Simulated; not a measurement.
**NbH: single points about a listed cell**

How do energy, forces, pressure and gap of NbH change under random distortions, further strains and shifts, swapped elements, distortions that keep the symmetry? Each case is one self-consistent run.

Computed with an electronic-structure code (DFT PBEsol, scalar-relativistic, plane waves, PAW, unless a step's input says otherwise).

### 1 The structure to begin with

Symmetry: I4/mmm, No. 139, tetragonal system. Conventional cell: a = 3.214 Å, b = 3.214 Å, c = 3.969 Å, α = 90.00°, β = 90.00°, γ = 90.00°. Nb (site symmetry 4/mmm) has 6 H at 1.98 to 2.27 Å as nearest neighbours. Around H (site symmetry 4/mmm) lie 6 Nb at 1.98 to 2.27 Å.

As a file:

```
Nb H
1.0
    -1.60696    1.60696    1.98430
     1.60696   -1.60696    1.98430
     1.60696    1.60696   -1.98430
Nb H
1 1
Cartesian
  0.0000 0.0000 0.0000
  0.0000 0.0000 1.9843
```

The structure comes from the Materials Project (structure only).

### 2 Substitution of an element, cell strained: Nb → Ta, first probe

What differs from the listed cell: Ta takes all sites of Nb, and lengths are scaled by 1.018 as a first guess of the size; strain xx, yy, zz, yz, xz, xy = +1.8, +1.8, +1.8, +0.0, +0.0, +0.0 %.

File input.yaml:

```yaml
crystal:
  lattice:
    - [-1.6662049504, 1.6662049504, 2.0574525311]
    - [1.6662049504, -1.6662049504, 2.0574525311]
    - [1.6662049504, 1.6662049504, -2.0574525311]
  atoms:
    - { symbol: Ta, position: [0.0, 0.0, 0.0] }
    - { symbol: H, position: [0.5, 0.5, 0.0] }
basis:
  ecutwfc: 420
kpoints:
  mp_grid: { grid: [8, 8, 8] }
hamiltonian:
  xc: pbesol
scf:
  occupations: { method: gaussian, width: 0.1 }
output:
  forces: true
  stress: true
  eigenvalues: true
```

Started as:

```
> dft run input.yaml --threads 1 --pin off --max-ram 1331MiB --backend cpu --events-out ev --progress --plain --runs-dir out
```

### 3 Substitution of an element, cell strained: Nb → Ta

input.yaml: that of step 2 with these lines changed.

```diff
@@ -11,3 +11,3 @@
 kpoints:
-  mp_grid: { grid: [8, 8, 8] }
+  mp_grid: { grid: [18, 18, 18] }
 hamiltonian:
```

### 4 A distortion that keeps the symmetry

File input.yaml:

```yaml
crystal:
  lattice:
    - [-1.6645575898, 1.6645575898, 1.9958893178]
    - [1.6645575898, -1.6645575898, 1.9958893178]
    - [1.6645575898, 1.6645575898, -1.9958893178]
  atoms:
    - { symbol: Nb, position: [0.0, 0.0, 0.0] }
    - { symbol: H, position: [0.5, 0.5, 0.0] }
basis:
  ecutwfc: 420
kpoints:
  mp_grid: { grid: [18, 18, 18] }
hamiltonian:
  xc: pbesol
scf:
  occupations: { method: gaussian, width: 0.1 }
output:
  forces: true
  stress: true
  eigenvalues: true
```

### 5 A random distortion, cell strained

File input.yaml:

```yaml
crystal:
  lattice:
    - [-1.6724079155, 1.589861039, 2.0129821807]
    - [1.6424052844, -1.5988697655, 1.9959805016]
    - [1.6635374742, 1.5899993242, -2.0202777973]
  atoms:
    - { symbol: Nb, position: [0.0947667284, 0.0370989773, 0.030374047] }
    - { symbol: H, position: [0.4052332716, 0.4629010227, -0.030374047] }
basis:
  ecutwfc: 420
kpoints:
  mp_grid: { grid: [14, 14, 16] }
hamiltonian:
  xc: pbesol
scf:
  occupations: { method: gaussian, width: 0.1 }
output:
  forces: true
  stress: true
  eigenvalues: true
```

### 6 A distortion of lower symmetry

File input.yaml:

```yaml
crystal:
  lattice:
    - [-1.7366078647, 1.6572358247, 2.1021486364]
    - [1.6572358247, -1.7366078647, 2.1021486364]
    - [1.699904807, 1.699904807, -2.1664271964]
  atoms:
    - { symbol: Nb, position: [0.0, 0.0, 0.0] }
    - { symbol: H, position: [0.5, 0.5, 0.0] }
basis:
  ecutwfc: 420
kpoints:
  mp_grid: { grid: [14, 14, 16] }
hamiltonian:
  xc: pbesol
scf:
  occupations: { method: gaussian, width: 0.1 }
output:
  forces: true
  stress: true
  eigenvalues: true
  populations: true
```

### 7 A random distortion, cell strained

File input.yaml:

```yaml
crystal:
  lattice:
    - [-1.6001682082, 1.5741878654, 2.0116948528]
    - [1.6233051579, -1.5803788845, 2.0354457808]
    - [1.5992040299, 1.5794147061, -2.0167085805]
  atoms:
    - { symbol: Nb, position: [0.0094040264, 0.0392055652, -0.0162293617] }
    - { symbol: H, position: [0.4905959736, 0.4607944348, 0.0162293617] }
basis:
  ecutwfc: 420
kpoints:
  mp_grid: { grid: [14, 14, 16] }
hamiltonian:
  xc: pbesol
scf:
  occupations: { method: gaussian, width: 0.1 }
output:
  forces: true
  stress: true
  eigenvalues: true
```

### 8 A change within the space group

File input.yaml:

```yaml
crystal:
  lattice:
    - [-1.664011222, 1.664011222, 2.0845082005]
    - [1.664011222, -1.664011222, 2.0845082005]
    - [1.664011222, 1.664011222, -2.0845082005]
  atoms:
    - { symbol: Nb, position: [0.0, 0.0, 0.0] }
    - { symbol: H, position: [0.5, 0.5, 0.0] }
basis:
  ecutwfc: 420
kpoints:
  mp_grid: { grid: [18, 18, 18] }
hamiltonian:
  xc: pbesol
scf:
  occupations: { method: gaussian, width: 0.1 }
output:
  forces: true
  stress: true
  eigenvalues: true
```

### 9 Substitution of an element, cell strained: Nb → Zr, first probe

File input.yaml:

```yaml
crystal:
  lattice:
    - [-1.6945307812, 1.6945307812, 2.2770612283]
    - [1.6945307812, -1.6945307812, 2.2770612283]
    - [1.6945307812, 1.6945307812, -2.2770612283]
  atoms:
    - { symbol: Zr, position: [0.0, 0.0, 0.0] }
    - { symbol: H, position: [0.5, 0.5, 0.0] }
basis:
  ecutwfc: 420
kpoints:
  mp_grid: { grid: [8, 8, 8] }
hamiltonian:
  xc: pbesol
scf:
  occupations: { method: gaussian, width: 0.1 }
output:
  forces: true
  stress: true
  eigenvalues: true
```

### 10 Substitution of an element, cell strained: Nb → Zr

input.yaml: that of step 9 with these lines changed.

```diff
@@ -11,3 +11,3 @@
 kpoints:
-  mp_grid: { grid: [8, 8, 8] }
+  mp_grid: { grid: [18, 18, 18] }
 hamiltonian:
```

Q: Predict the outcome of this session. Wanted: for each run, case; energy; pressure; largest force.

**Answer**, as computed:

| step | case | energy (meV/atom) | pressure (GPa) | largest force (eV/Å) | gap on the mesh (eV) |
| --- | --- | --- | --- | --- | --- |
| 3 | substitution of an element, cell strained: Nb → Ta | n/a | -25.6 | 0.00 | 0.00 |
| 4 | a distortion that keeps the symmetry | +0.0 | -18.5 | 0.00 | 0.00 |
| 5 | a random distortion, cell strained | +287.9* | 0.3 | 4.04 | 0.00 |
| 6 | a distortion of lower symmetry | +111.3* | -26.0 | 0.00 | 0.00 |
| 7 | a random distortion, cell strained | +67.6* | -3.4 | 2.13 | 0.00 |
| 8 | a change within the space group | +67.0 | -23.7 | 0.00 | 0.00 |
| 10 | substitution of an element, cell strained: Nb → Zr | n/a | -11.7 | 0.00 | 0.00 |

Energies are counted from step 4, with the smearing taken to zero; a star marks another k mesh, which can shift energies by itself, so starred rows don't rank against the others. Other atoms or functionals have another zero of energy (n/a). A gap of 0.00 means none on the mesh at this level.

**Reading.** Among the distorted cells of the listed formula and level the largest force, 4.04 eV/Å, comes in step 5, shared by 2 atoms. The distorted cells of the listed formula and level show no gap on the mesh. Spin-orbit coupling is left out for Ta.

Run times: 9 timed runs behind this (PBEsol single point; inputs of 2 atoms) took 0.71 to 14 s of wall time each (median 3.7 s), on one thread (processor not recorded). The program was a development build.
